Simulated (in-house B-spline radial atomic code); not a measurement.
**Ra⁺ in a hard spherical wall**

Aim: energy and levels of Ra⁺ squeezed by an impenetrable sphere of shrinking radius. More than one configuration is followed.

Method: non-relativistic PBE, spin-polarised, spherical fractional occupations, point nucleus, basis-set limit. Code: in-house B-spline radial atomic code version 1.

### Step 1. Starting point

```
element       : radium (Z = 88)
charge        : +1
electrons     : 87
configuration : [Rn] 7s1
Hamiltonian   : non-relativistic
nucleus       : point
```

The outer shells:

[Rn] 7s1
```
[Rn] core
7s [↑ ]
```

Where spins are not typed, each open shell is filled with up spins first.

The run's settings:

```ini
Z = 88
electrons = 87.0
configuration = [Rn] 7s1
hamiltonian = nr
method = pbe,pbe
spin_polarised = True
```

The reference is known from an earlier run: -23097.998087 hartree in all. Up to eight levels, counted from the top:

```csv
orbital,occupation,energy (eV),<r> (bohr)
5p down,3,-156.26,0.8625
5d up,5,-81.929,0.9847
5d down,5,-81.907,0.9845
6s up,1,-33.672,1.879
6s down,1,-33.593,1.876
6p up,3,-22.370,2.139
6p down,3,-22.250,2.129
7s up,1,-7.221,4.713
```

### Step 2. Wall at 9.48 bohr, configuration [Rn] 7s1

Settings: those of step 1 with these lines changed.

```diff
@@ -6 +6,2 @@
 spin_polarised = True
+wall_radius = 9.48
```

Results of the run (chosen fields of its result record, rounded):

```text
status: converged
scf [iteration, energy, orbital gradient]:
  - [1, -23093.3225029, 1.14]
  - [2, -23095.1457391, 0.35]
  - [3, -23097.9566975, 0.0334]
  - [4, -23097.9908833, 0.0113]
  - [5, -23097.9942022, 0.00296]
  - [6, -23097.9946177, 0.000985]
  - [7, -23097.9946532, 0.000142]
  - [8, -23097.9946536, 6.04e-05]
  - [9, -23097.9946537, 1.01e-05]
  - [10, -23097.9946537, 5.64e-07]
energy [hartree]: {"total": -23097.9946537, "kinetic": 23093.1374257, "nuclear": -54815.5773148, "coulomb": 9029.55404534, "xc": -405.10880998}
orbitals [hartree, bohr; first row names the columns]:
  - ["name", "occ", "eps", "<r>"]
  - ["1s up", 1.0, -3365.0316, 0.017189]
  - ["1s down", 1.0, -3365.0315, 0.017189]
  - ["2s up", 1.0, -577.56723, 0.072075]
  - ["2s down", 1.0, -577.56712, 0.072075]
  - ["2p up", 3.0, -557.82427, 0.060812]
  - ["2p down", 3.0, -557.82416, 0.060812]
  - ["3s up", 1.0, -142.88127, 0.18015]
  - ["3s down", 1.0, -142.88115, 0.18015]
  - ["3p up", 3.0, -133.33011, 0.17105]
  - ["3p down", 3.0, -133.33, 0.17105]
  - ["3d up", 5.0, -115.49435, 0.14853]
  - ["3d down", 5.0, -115.49424, 0.14853]
  - ["4s up", 1.0, -34.761697, 0.38803]
  - ["4s down", 1.0, -34.761495, 0.38803]
  - ["4p up", 3.0, -30.437012, 0.38855]
  - ["4p down", 3.0, -30.436804, 0.38855]
  - ["4d up", 5.0, -22.40294, 0.38735]
  - ["4d down", 5.0, -22.402725, 0.38735]
  - ["5s up", 1.0, -7.3335141, 0.82064]
  - ["5s down", 1.0, -7.3330126, 0.82061]
  - ["5p up", 3.0, -5.7375933, 0.86255]
  - ["5p down", 3.0, -5.7370258, 0.8625]
  - ["4f up", 7.0, -11.357465, 0.38057]
  - ["4f down", 7.0, -11.357248, 0.38057]
  - ["5d up", 5.0, -3.0053745, 0.98467]
  - ["5d down", 5.0, -3.0045251, 0.98453]
  - ["6s up", 1.0, -1.2322502, 1.8794]
  - ["6s down", 1.0, -1.22923, 1.876]
  - ["6p up", 3.0, -0.81711971, 2.1403]
  - ["6p down", 3.0, -0.81250306, 2.1302]
  - ["7s up", 1.0, -0.25963297, 4.5411]
sum_r [bohr^k]: {"-1": 622.9043, "1": 53.49476, "2": 84.83176}
pressure [GPa]: 0.09180906
energy_minus_base [hartree]: 0.00343328725
```

It took 0.22 s on 1 thread, shared host.

energy_minus_base is the energy less that of the reference run. pressure is −dE/dV on the wall, from the slope of the orbitals there.

### Step 3. Wall at 3.62 bohr, configuration [Rn] 7s1

Settings: those of step 2 with these lines changed.

```diff
@@ -6,2 +6,2 @@
 spin_polarised = True
-wall_radius = 9.48
+wall_radius = 3.62
```

Results of the run:

```text
status: converged
scf [iteration, energy, orbital gradient]:
  - [1, -23094.1500604, 1.14]
  - [2, -23094.9600662, 0.308]
  - [3, -23096.2565269, 0.0357]
  - [4, -23096.2608273, 0.0126]
  - [5, -23096.2612074, 0.00226]
  - [6, -23096.2612207, 0.000339]
  - [7, -23096.2612217, 3.97e-05]
  - [8, -23096.2612217, 9.25e-06]
  - [9, -23096.2612217, 1.62e-07]
energy [hartree]: {"total": -23096.2612217, "kinetic": 23100.65417, "nuclear": -54857.8407993, "coulomb": 9066.71068234, "xc": -405.785274712}
orbitals [hartree, bohr; first row names the columns]:
  - ["name", "occ", "eps", "<r>"]
  - ["1s up", 1.0, -3364.5604, 0.017189]
  - ["1s down", 1.0, -3364.5589, 0.017189]
  - ["2s up", 1.0, -577.10656, 0.072075]
  - ["2s down", 1.0, -577.10564, 0.072075]
  - ["2p up", 3.0, -557.36234, 0.060812]
  - ["2p down", 3.0, -557.3614, 0.060812]
  - ["3s up", 1.0, -142.42649, 0.18015]
  - ["3s down", 1.0, -142.4255, 0.18015]
  - ["3p up", 3.0, -132.8749, 0.17106]
  - ["3p down", 3.0, -132.87389, 0.17106]
  - ["3d up", 5.0, -115.03845, 0.14853]
  - ["3d down", 5.0, -115.03752, 0.14853]
  - ["4s up", 1.0, -34.314862, 0.38808]
  - ["4s down", 1.0, -34.313121, 0.38807]
  - ["4p up", 3.0, -29.990265, 0.3886]
  - ["4p down", 3.0, -29.988464, 0.38859]
  - ["4d up", 5.0, -21.956365, 0.38744]
  - ["4d down", 5.0, -21.954504, 0.38742]
  - ["5s up", 1.0, -6.9135891, 0.82204]
  - ["5s down", 1.0, -6.9093465, 0.82185]
  - ["5p up", 3.0, -5.3212635, 0.86479]
  - ["5p down", 3.0, -5.316551, 0.86445]
  - ["4f up", 7.0, -10.911009, 0.38074]
  - ["4f down", 7.0, -10.909127, 0.38072]
  - ["5d up", 5.0, -2.6015778, 0.99166]
  - ["5d down", 5.0, -2.595065, 0.99086]
  - ["6s up", 1.0, -0.90627593, 1.8292]
  - ["6s down", 1.0, -0.89289557, 1.8249]
  - ["6p up", 3.0, -0.46873084, 1.9635]
  - ["6p down", 3.0, -0.45357665, 1.9565]
  - ["7s up", 1.0, 1.0309616, 2.2508]
sum_r [bohr^k]: {"-1": 623.3846, "1": 50.1368, "2": 61.91909}
pressure [GPa]: 460.5531
energy_minus_base [hartree]: 1.73686526
```

It took 0.19 s on 1 thread, shared host.

### Step 4. Wall at 1.85 bohr, configuration [Rn] 7s1

Settings: those of step 3 with these lines changed.

```diff
@@ -6,2 +6,2 @@
 spin_polarised = True
-wall_radius = 3.62
+wall_radius = 1.85
```

Results of the run:

```text
status: converged
scf [iteration, energy, orbital gradient]:
  - [1, -23051.6309607, 1.13]
  - [2, -23052.9037519, 0.119]
  - [3, -23052.9959227, 0.0387]
  - [4, -23053.0050557, 0.0149]
  - [5, -23053.0064062, 0.00301]
  - [6, -23053.0065, 0.000234]
  - [7, -23053.0065003, 5.55e-05]
  - [8, -23053.0065004, 2.39e-06]
  - [9, -23053.0065004, 2.3e-08]
energy [hartree]: {"total": -23053.0065004, "kinetic": 23246.7072236, "nuclear": -55233.4970104, "coulomb": 9346.02137572, "xc": -412.238089333}
orbitals [hartree, bohr; first row names the columns]:
  - ["name", "occ", "eps", "<r>"]
  - ["1s up", 1.0, -3360.3973, 0.01719]
  - ["1s down", 1.0, -3360.389, 0.01719]
  - ["2s up", 1.0, -573.1784, 0.072083]
  - ["2s down", 1.0, -573.17304, 0.072083]
  - ["2p up", 3.0, -553.39797, 0.060821]
  - ["2p down", 3.0, -553.39245, 0.060821]
  - ["3s up", 1.0, -138.70248, 0.18023]
  - ["3s down", 1.0, -138.69685, 0.18023]
  - ["3p up", 3.0, -129.13674, 0.17114]
  - ["3p down", 3.0, -129.13098, 0.17114]
  - ["3d up", 5.0, -111.27159, 0.14862]
  - ["3d down", 5.0, -111.26617, 0.14862]
  - ["4s up", 1.0, -30.832212, 0.38933]
  - ["4s down", 1.0, -30.822827, 0.3893]
  - ["4p up", 3.0, -26.509291, 0.39012]
  - ["4p down", 3.0, -26.499628, 0.39008]
  - ["4d up", 5.0, -18.478312, 0.3897]
  - ["4d down", 5.0, -18.468457, 0.38966]
  - ["5s up", 1.0, -4.161978, 0.84085]
  - ["5s down", 1.0, -4.1453098, 0.84058]
  - ["5p up", 3.0, -2.6184148, 0.87984]
  - ["5p down", 3.0, -2.6010254, 0.87953]
  - ["4f up", 7.0, -7.4386771, 0.38577]
  - ["4f down", 7.0, -7.4289147, 0.38568]
  - ["5d up", 5.0, 0.062718952, 0.96185]
  - ["5d down", 5.0, 0.081484412, 0.96152]
  - ["6s up", 1.0, 3.6198959, 1.1661]
  - ["6s down", 1.0, 3.6388058, 1.166]
  - ["6p up", 3.0, 4.6517144, 1.1549]
  - ["6p down", 3.0, 4.6704305, 1.1546]
  - ["7s up", 1.0, 14.233957, 1.1056]
sum_r [bohr^k]: {"-1": 627.6534, "1": 42.77589, "2": 36.54017}
pressure [GPa]: 73635.01
energy_minus_base [hartree]: 44.9915866
```

Run time: 0.18 s. Hardware: 1 thread, shared host.

### Step 5. Wall at 9.48 bohr, configuration [Xe] 4f14 5d10 6s2 6p5 7s1 7f1

The run's settings:

```ini
Z = 88
electrons = 87.0
configuration = [Xe] 4f14 5d10 6s2 6p5 7s1 7f1
hamiltonian = nr
method = pbe,pbe
spin_polarised = True
wall_radius = 9.48
```

Results of the run:

```text
status: converged
scf [iteration, energy, orbital gradient]:
  - [1, -23092.4300591, 1.14]
  - [2, -23094.4702666, 0.346]
  - [3, -23096.8469817, 0.0329]
  - [4, -23096.8753709, 0.0113]
  - [5, -23096.8790113, 0.0031]
  - [6, -23096.8792556, 0.000686]
  - [7, -23096.8792694, 0.000192]
  - [8, -23096.8792705, 0.000102]
  - [9, -23096.8792707, 9.68e-06]
  - [10, -23096.8792707, 1.31e-06]
  - [11, -23096.8792707, 6.95e-08]
energy [hartree]: {"total": -23096.8792707, "kinetic": 23092.7999655, "nuclear": -54798.491539, "coulomb": 9013.71287233, "xc": -404.900569512}
orbitals [hartree, bohr; first row names the columns]:
  - ["name", "occ", "eps", "<r>"]
  - ["1s up", 1.0, -3365.2264, 0.017189]
  - ["1s down", 1.0, -3365.2251, 0.017189]
  - ["2s up", 1.0, -577.75747, 0.072075]
  - ["2s down", 1.0, -577.75683, 0.072075]
  - ["2p up", 3.0, -558.0154, 0.060812]
  - ["2p down", 3.0, -558.01438, 0.060812]
  - ["3s up", 1.0, -143.06905, 0.18015]
  - ["3s down", 1.0, -143.06774, 0.18015]
  - ["3p up", 3.0, -133.51809, 0.17105]
  - ["3p down", 3.0, -133.51667, 0.17105]
  - ["3d up", 5.0, -115.68244, 0.14853]
  - ["3d down", 5.0, -115.6812, 0.14853]
  - ["4s up", 1.0, -34.949225, 0.38803]
  - ["4s down", 1.0, -34.947576, 0.38802]
  - ["4p up", 3.0, -30.624592, 0.38854]
  - ["4p down", 3.0, -30.622826, 0.38854]
  - ["4d up", 5.0, -22.590525, 0.38735]
  - ["4d down", 5.0, -22.588636, 0.38734]
  - ["5s up", 1.0, -7.5204249, 0.82067]
  - ["5s down", 1.0, -7.5146, 0.82052]
  - ["5p up", 3.0, -5.9245993, 0.8626]
  - ["5p down", 3.0, -5.9184121, 0.86226]
  - ["4f up", 7.0, -11.544897, 0.38057]
  - ["4f down", 7.0, -11.542795, 0.38054]
  - ["5d up", 5.0, -3.1925871, 0.98451]
  - ["5d down", 5.0, -3.184262, 0.98304]
  - ["6s up", 1.0, -1.4020149, 1.8542]
  - ["6s down", 1.0, -1.3702474, 1.849]
  - ["6p up", 3.0, -0.97473188, 2.0895]
  - ["6p down", 2.0, -0.94052056, 2.0827]
  - ["7s up", 1.0, -0.3279336, 4.2289]
  - ["7f up", 1.0, 0.2011458, 5.4429]
sum_r [bohr^k]: {"-1": 622.7101, "1": 56.18624, "2": 110.2322}
pressure [GPa]: 2.159691
energy_minus_base [hartree]: 1.11881629
```

Wall time 0.25 s (1 thread, shared host).

### Step 6. Wall at 3.62 bohr, configuration [Xe] 4f14 5d10 6s2 6p5 7s1 7f1

Settings: those of step 5 with these lines changed.

```diff
@@ -6,2 +6,2 @@
 spin_polarised = True
-wall_radius = 9.48
+wall_radius = 3.62
```

Results of the run:

```text
status: converged
scf [iteration, energy, orbital gradient]:
  - [1, -23090.1665483, 1.14]
  - [2, -23090.9829578, 0.301]
  - [3, -23092.1405536, 0.0364]
  - [4, -23092.1451181, 0.0128]
  - [5, -23092.1454937, 0.00234]
  - [6, -23092.1455087, 0.000403]
  - [7, -23092.14551, 4.25e-05]
  - [8, -23092.1455101, 1.04e-05]
  - [9, -23092.1455101, 3.98e-07]
energy [hartree]: {"total": -23092.1455101, "kinetic": 23104.4575822, "nuclear": -54860.0962655, "coulomb": 9069.36858502, "xc": -405.87541177}
orbitals [hartree, bohr; first row names the columns]:
  - ["name", "occ", "eps", "<r>"]
  - ["1s up", 1.0, -3364.5329, 0.017189]
  - ["1s down", 1.0, -3364.5303, 0.017189]
  - ["2s up", 1.0, -577.06513, 0.072074]
  - ["2s down", 1.0, -577.06339, 0.072074]
  - ["2p up", 3.0, -557.32362, 0.060812]
  - ["2p down", 3.0, -557.32156, 0.060812]
  - ["3s up", 1.0, -142.37865, 0.18015]
  - ["3s down", 1.0, -142.37265, 0.18015]
  - ["3p up", 3.0, -132.82707, 0.17106]
  - ["3p down", 3.0, -132.82124, 0.17106]
  - ["3d up", 5.0, -114.9901, 0.14853]
  - ["3d down", 5.0, -114.98544, 0.14853]
  - ["4s up", 1.0, -34.277402, 0.38812]
  - ["4s down", 1.0, -34.272684, 0.3881]
  - ["4p up", 3.0, -29.952999, 0.38866]
  - ["4p down", 3.0, -29.947981, 0.38863]
  - ["4d up", 5.0, -21.919216, 0.38751]
  - ["4d down", 5.0, -21.913645, 0.38748]
  - ["5s up", 1.0, -6.9024901, 0.82296]
  - ["5s down", 1.0, -6.8847018, 0.82287]
  - ["5p up", 3.0, -5.3125251, 0.86611]
  - ["5p down", 3.0, -5.294606, 0.86577]
  - ["4f up", 7.0, -10.87291, 0.38093]
  - ["4f down", 7.0, -10.865971, 0.38086]
  - ["5d up", 5.0, -2.5996496, 0.9951]
  - ["5d down", 5.0, -2.5793095, 0.99293]
  - ["6s up", 1.0, -0.93825904, 1.8308]
  - ["6s down", 1.0, -0.8829109, 1.8237]
  - ["6p up", 3.0, -0.50126881, 1.9633]
  - ["6p down", 2.0, -0.44233424, 1.9563]
  - ["7s up", 1.0, 1.0052132, 2.2605]
  - ["7f up", 1.0, 3.6451305, 2.0304]
sum_r [bohr^k]: {"-1": 623.4102, "1": 50.26041, "2": 62.84077}
pressure [GPa]: 855.1899
energy_minus_base [hartree]: 5.85257691
```

Wall time 0.18 s (1 thread, shared host).

(Part 1 of 2 ends here.)
